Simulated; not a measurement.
# YNb2Si2: the cost of one run

Computed with an electronic-structure code (DFT PBEsol, scalar-relativistic, plane waves, PAW, unless a step's input says otherwise).

The COD entry's cell or inner coordinates are ideal or old and differ from later refinements, so a difference from it is no clean test against experiment.

## Step 1: Starting point

It takes space group I4/mmm (No. 139, tetragonal). Conventional cell: a = 4.125 Å, b = 4.125 Å, c = 9.842 Å, α = 90.00°, β = 90.00°, γ = 90.00°. Around Y (site symmetry 4/mmm) lie 8 Si at 3.17 Å and 8 Pd at 3.21 Å. Si (site symmetry 4mm) has 4 Pd at 2.40 Å and 1 Si at 2.46 Å and 4 Y at 3.17 Å as nearest neighbours. Around Pd (site symmetry -4m2) lie 4 Si at 2.40 Å.

As a file:

```
Y Si Pd
1.0
    -2.06250    2.06250    4.92100
     2.06250   -2.06250    4.92100
     2.06250    2.06250   -4.92100
Y Si Pd
1 2 2
Direct
  0.00000 0.00000 0.00000
  0.37500 0.37500 0.00000
  0.62500 0.62500 0.00000
  0.75000 0.25000 0.50000
  0.25000 0.75000 0.50000
```

The structure comes from the Crystallography Open Database.

## Step 2: Substitution of an element, cell strained: Pd → Nb, first probe

What differs from the listed cell: Nb takes all sites of Pd, and lengths are scaled by 1.043 as a first guess of the size; strain xx, yy, zz, yz, xz, xy = +7.3, +7.3, -1.7, +0.0, +0.0, +0.0 %; atoms moved by 0.03 Å root mean square, at most 0.05 Å.

The input, input.yaml:

```yaml
crystal:
  lattice:
    - [-2.3098636957, 2.3098636957, 5.0490486991]
    - [2.3098636957, -2.3098636957, 5.0490486991]
    - [2.3098636957, 2.3098636957, -5.0490486991]
  atoms:
    - { symbol: "Y", position: [0.0, 0.0, 0.0] }
    - { symbol: Si, position: [0.3701804344, 0.3701804344, 0.0] }
    - { symbol: Si, position: [0.6298195656, 0.6298195656, 0.0] }
    - { symbol: Nb, position: [0.75, 0.25, 0.5] }
    - { symbol: Nb, position: [0.25, 0.75, 0.5] }
basis:
  ecutwfc: 420
kpoints:
  mp_grid: { grid: [6, 6, 6] }
hamiltonian:
  xc: pbesol
scf:
  occupations: { method: gaussian, width: 0.1 }
output:
  forces: true
  stress: true
  eigenvalues: true
```

What time and memory should one allow on 1 thread of an Arm CPU, shared host?

About 4.3 s, with a peak of 0.43 GiB.
